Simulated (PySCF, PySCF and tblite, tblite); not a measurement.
# C6H7NO: a path driven as rotation about a bond, and NMR exchange, part 2 of 2

PySCF and tblite. Atoms count from 0.

### 8 Shieldings, saddle of leg 1: CAM-B3LYP/pcSseg-1

The job: settings as JSON, then the geometry in Å.

```
{"job": {"kind": "nmr", "xc": "CAM-B3LYP", "basis": "pcSseg-1", "pop": false}, "charge": 0, "multiplicity": 1}
C      2.566229     1.481733     0.501488
C      1.881804     0.512633     0.324173
C      1.174410    -0.735326     0.131397
O      1.697953    -1.820414     0.286375
N     -0.120432    -0.561743    -0.235365
C     -0.963153    -1.704498    -0.499136
C     -0.683361     0.725271    -0.424583
C     -1.357005     1.352306     0.520190
H      3.138895     2.349428     0.651725
H     -1.312053    -1.691180    -1.534617
H     -1.828255    -1.703617     0.167154
H     -0.368352    -2.600543    -0.326231
H     -0.543507     1.155280    -1.411763
H     -1.490594     0.920043     1.497715
H     -1.792578     2.320627     0.351478
```

What it wrote:

```text
coarse grid: 13008 points
cycle   1  E = -362.2587847744  dE =  1.560e+00  |g| = 9.301e-01  |ddm| = 3.616e+00
cycle   2  E = -361.8837308294  dE =  3.751e-01  |g| = 1.718e+00  |ddm| = 2.887e+00
cycle   3  E = -362.4307729996  dE = -5.470e-01  |g| = 1.337e-01  |ddm| = 2.025e+00
cycle   4  E = -362.4342317620  dE = -3.459e-03  |g| = 6.772e-02  |ddm| = 1.537e-01
cycle   5  E = -362.4351350805  dE = -9.033e-04  |g| = 1.690e-02  |ddm| = 5.375e-02
cycle   6  E = -362.4351948124  dE = -5.973e-05  |g| = 7.057e-03  |ddm| = 1.864e-02
cycle   7  E = -362.4352063159  dE = -1.150e-05  |g| = 3.013e-03  |ddm| = 7.732e-03
cycle   8  E = -362.4352085365  dE = -2.221e-06  |g| = 9.615e-04  |ddm| = 3.635e-03
final grid: 127056 points
cycle   9  E = -362.5125835374  dE = -2.964e-05  |g| = 4.193e-03  |ddm| = 2.201e-02
cycle  10  E = -362.5125811686  dE =  2.369e-06  |g| = 5.661e-03  |ddm| = 8.628e-03
cycle  11  E = -362.5125874613  dE = -6.293e-06  |g| = 1.154e-03  |ddm| = 5.413e-03
cycle  12  E = -362.5125877123  dE = -2.510e-07  |g| = 1.439e-04  |ddm| = 9.342e-04
cycle  13  E = -362.5125877178  dE = -5.511e-09  |g| = 7.095e-05  |ddm| = 2.145e-04
cycle  14  E = -362.5125877190  dE = -1.207e-09  |g| = 2.424e-05  |ddm| = 8.664e-05
cycle  15  E = -362.5125877192  dE = -1.653e-10  |g| = 1.270e-05  |ddm| = 2.879e-05
converged SCF energy = -362.5125877192

GIAO shielding tensors (ppm)
atom      isotropic    diamagn.    paramagn.     s11        s22        s33       span
  0 C       95.121     259.100    -163.979     31.890     38.733    214.740    182.850
  1 C      103.277     259.113    -155.836     -4.548     15.090    299.288    303.837
  2 C       25.893     242.707    -216.813    -71.881     64.963     84.598    156.479
  3 O      -88.479     399.988    -488.467   -398.333   -211.935    344.831    743.164
  4 N      121.411     334.696    -213.284     12.343    143.216    208.675    196.331
  5 C      150.937     243.221     -92.283    122.263    149.004    181.544     59.281
  6 C       33.319     253.376    -220.056    -94.106     64.166    129.897    224.003
  7 C       50.423     253.970    -203.547    -74.909     67.366    158.813    233.722
  8 H       29.291      33.545      -4.255     24.950     25.540     37.383     12.433
  9 H       29.281      28.650       0.630     24.481     27.476     35.885     11.404
 10 H       29.390      29.415      -0.025     24.127     28.254     35.789     11.663
 11 H       26.982      29.489      -2.507     22.380     27.178     31.387      9.007
 12 H       25.068      31.485      -6.417     23.428     24.863     26.912      3.484
 13 H       25.977      32.043      -6.066     21.203     26.030     30.698      9.495
 14 H       26.011      29.871      -3.859     22.882     26.095     29.057      6.176
```

Run time: 26 s. Hardware: 1 thread of Arm Neoverse V2, shared host; peak memory 0.88 GiB.

In short: HOMO -8.70 eV, LUMO 0.30 eV; dipole 4.11 D.

### 9 Shieldings, end: CAM-B3LYP/pcSseg-1

The job: settings as JSON, then the geometry in Å.

```
{"job": {"kind": "nmr", "xc": "CAM-B3LYP", "basis": "pcSseg-1", "pop": false}, "charge": 0, "multiplicity": 1}
C      2.465793     1.443818     0.828151
C      1.696040     0.550804     0.600471
C      1.013497    -0.690665     0.323436
O      1.580776    -1.756424     0.472284
N     -0.257094    -0.591209    -0.170125
C     -0.894864    -1.800115    -0.647799
C     -0.994363     0.585162    -0.285342
C     -0.963124     1.622134     0.538089
H      3.075503     2.275901     1.026469
H     -1.159826    -1.698436    -1.702309
H     -1.797268    -2.010109    -0.070744
H     -0.191557    -2.622784    -0.527218
H     -1.673706     0.572629    -1.130141
H     -0.337455     1.653782     1.411163
H     -1.571285     2.486346     0.342955
```

What it wrote:

```text
coarse grid: 13008 points
cycle   1  E = -362.2552146958  dE =  1.592e+00  |g| = 9.411e-01  |ddm| = 3.615e+00
cycle   2  E = -361.8720295505  dE =  3.832e-01  |g| = 1.737e+00  |ddm| = 2.978e+00
cycle   3  E = -362.4324405600  dE = -5.604e-01  |g| = 1.345e-01  |ddm| = 2.126e+00
cycle   4  E = -362.4360249990  dE = -3.584e-03  |g| = 6.545e-02  |ddm| = 1.740e-01
cycle   5  E = -362.4369263934  dE = -9.014e-04  |g| = 1.295e-02  |ddm| = 5.667e-02
cycle   6  E = -362.4369638588  dE = -3.747e-05  |g| = 6.076e-03  |ddm| = 1.542e-02
cycle   7  E = -362.4369721417  dE = -8.283e-06  |g| = 2.905e-03  |ddm| = 6.982e-03
final grid: 127056 points
cycle   8  E = -362.5140243681  dE = -2.765e-05  |g| = 6.662e-03  |ddm| = 2.597e-02
cycle   9  E = -362.5140126262  dE =  1.174e-05  |g| = 1.013e-02  |ddm| = 1.231e-02
cycle  10  E = -362.5140342495  dE = -2.162e-05  |g| = 9.532e-04  |ddm| = 7.874e-03
cycle  11  E = -362.5140344487  dE = -1.992e-07  |g| = 1.591e-04  |ddm| = 7.599e-04
cycle  12  E = -362.5140344576  dE = -8.893e-09  |g| = 9.448e-05  |ddm| = 3.060e-04
cycle  13  E = -362.5140344599  dE = -2.294e-09  |g| = 4.067e-05  |ddm| = 1.158e-04
cycle  14  E = -362.5140344603  dE = -4.095e-10  |g| = 1.471e-05  |ddm| = 6.138e-05
converged SCF energy = -362.5140344603

GIAO shielding tensors (ppm)
atom      isotropic    diamagn.    paramagn.     s11        s22        s33       span
  0 C       93.411     259.380    -165.968     28.772     35.317    216.145    187.372
  1 C      102.844     261.657    -158.813     -5.642     13.151    301.023    306.665
  2 C       25.658     241.574    -215.916    -72.272     62.488     86.759    159.031
  3 O     -128.926     400.420    -529.346   -475.076   -241.757    330.055    805.131
  4 N      109.665     333.607    -223.941     -0.723    149.643    180.076    180.799
  5 C      151.664     243.313     -91.649    127.091    144.315    183.585     56.494
  6 C       40.377     252.173    -211.796    -76.727     73.579    124.279    201.005
  7 C       70.747     254.710    -183.963    -41.201     86.549    166.893    208.094
  8 H       29.190      33.477      -4.287     24.760     25.494     37.315     12.555
  9 H       29.370      28.995       0.375     24.784     27.557     35.770     10.986
 10 H       29.322      28.521       0.801     24.651     27.372     35.943     11.293
 11 H       26.855      29.364      -2.509     21.771     27.716     31.077      9.306
 12 H       25.589      31.518      -5.929     22.600     25.381     28.787      6.186
 13 H       25.879      32.515      -6.636     21.874     25.990     29.772      7.897
 14 H       26.578      29.613      -3.035     24.442     25.979     29.311      4.869
```

It took 25 s on 1 thread of Arm Neoverse V2, shared host; peak memory 0.88 GiB.

In short: HOMO -8.08 eV, LUMO -0.05 eV; dipole 3.36 D.

### 10 Barriers, rates and exchange

The job: settings as JSON, then the geometry in Å.

```
{"job": {"smiles": "C#CC(=O)N(C)C=C", "charge": 0, "mult": 1, "motion": "rotation", "what": "enamine", "atoms": [6, 4], "drives": [{"terms": [["t", [7, 6, 4, 2], 0.25], ["t", [7, 6, 4, 5], 0.25], ["t", [12, 6, 4, 2], 0.25], ["t", [12, 6, 4, 5], 0.25]], "by": 180, "n": 12}], "flip": [6, 4], "study": "path", "level": {"kind": "nmr", "xc": "CAM-B3LYP", "basis": "pcSseg-1"}, "fields": [60, 500, 700], "first": 4, "seed": 171, "kind": "path"}, "charge": 0, "multiplicity": 1}
C      2.963365     1.347512     0.257436
C      2.120030     0.499030     0.155625
C      1.279837    -0.668873     0.020957
O      1.762984    -1.779073    -0.086703
N     -0.070075    -0.437467     0.023841
C     -0.951254    -1.575368    -0.108413
C     -0.608757     0.832238     0.147347
C     -1.902875     1.124676     0.155765
H      3.663167     2.125647     0.349681
H     -1.566813    -1.476494    -1.003939
H     -1.596941    -1.658693     0.767228
H     -0.332937    -2.468291    -0.189821
H      0.136756     1.609775     0.241554
H     -2.679632     0.387915     0.065179
H     -2.221269     2.145456     0.257207
```

What it wrote:

```text
stationary points (kcal/mol above the start)
  n  kind          group   xTB      DFT    lowest mode
  0  minimum      Cs       0.00     0.00      84.7
  1  saddle       C1       6.88     6.97    -128.0
  2  minimum      C1       3.37     6.03      72.4

GFN2-xTB energies: T/K, barrier G, reaction G (kcal/mol), k forward, k back (1/s)
 150.00     6.03     3.10   1.02e+04   1.69e+08
 200.00     6.03     3.07   2.13e+06    2.4e+09
 250.00     6.05     3.04   5.35e+07   1.21e+10
 298.15     6.08     3.01   4.33e+08   3.46e+10
 350.00     6.13     2.97   2.18e+09   7.81e+10
 400.00     6.19     2.94   6.96e+09   1.41e+11
 500.00     6.33     2.89   3.55e+10   3.24e+11

CAM-B3LYP/pcSseg-1 + D3(BJ) energies: T/K, barrier G, reaction G (kcal/mol), k forward, k back (1/s)
 150.00     6.13     5.75   7.41e+03   8.93e+11
 200.00     6.13     5.72   1.67e+06   1.49e+12
 250.00     6.15     5.69    4.4e+07   2.07e+12
 298.15     6.18     5.66   3.68e+08   2.58e+12
 350.00     6.22     5.63   1.89e+09   3.08e+12
 400.00     6.28     5.60   6.16e+09   3.51e+12
 500.00     6.43     5.54   3.22e+10   4.25e+12
```

Barriers by level (kcal/mol; entropies in cal/(mol K)). Zero-point and thermal terms come from xTB in every row. ΔG‡ leaves symmetry out; the rate counts equivalent paths (a factor of 2); effective ΔG‡, where given, is the barrier that would give that rate by Eyring's equation alone:

```csv
level,ΔE‡,with zero-point,ΔH‡,ΔS‡,ΔG‡ (298 K),ΔE of reaction,k at 298 K (1/s),effective ΔG‡
GFN2-xTB,6.88,6.05,5.90,-0.6,6.08,3.37,4.3e+08,5.67
CAM-B3LYP/pcSseg-1 + D3(BJ),6.97,6.15,5.99,-0.6,6.18,6.03,3.7e+08,5.77
```

Sites that the driver pairs across this motion, and where their lines would merge (no couplings; faster rotations or exchange between molecules can average them sooner):

```csv
nucleus,sites: shielding (ppm),proton frequency (MHz),spread (Hz),coalescence (K),lines at 298 K
13C,C7: 87.6; C7 (end): 70.7,700,2963,not given,–
1H,H12: 23.98; H12 (end): 25.59,700,1124,not given,–
1H,H13: 27.30; H13 (end): 25.88,700,995,not given,–
13C,C5: 157.3; C5 (end): 151.7,700,990,not given,–
15N,N4: 99.4; N4 (end): 109.7,700,731,not given,–
1H,H14: 27.33; H14 (end): 26.58,700,528,not given,–
13C,C1: 105.4; C1 (end): 102.8,700,451,not given,–
13C,C2: 24.1; C2 (end): 25.7,700,270,not given,–
```

A dash: the driver gave no coalescence for this row (it judged the minor form too scarce).

Rows that set an atom against itself at the end compare its shielding in the two forms.

### 11 Outcome

This closing draws on all 2 parts.

| quantity | value |
| --- | --- |
| barrier (CAM-B3LYP/pcSseg-1 + D3(BJ)) | ΔE‡ 7.0, ΔG‡(298 K) 6.2 kcal/mol |
| barrier (GFN2-xTB) | ΔE‡ 6.9 kcal/mol |
| rate at 298 K | 3.7e+08 s⁻¹ |
| end of the path | 6.0 kcal/mol from the start |

**Reading.** The barrier is 7.0 kcal/mol at the DFT level (xTB: 6.9); with thermal terms and the count of paths the DFT value gives a rate of 3.7e+08 s⁻¹ at 298 K. An error of 1.4 kcal/mol changes that rate tenfold.
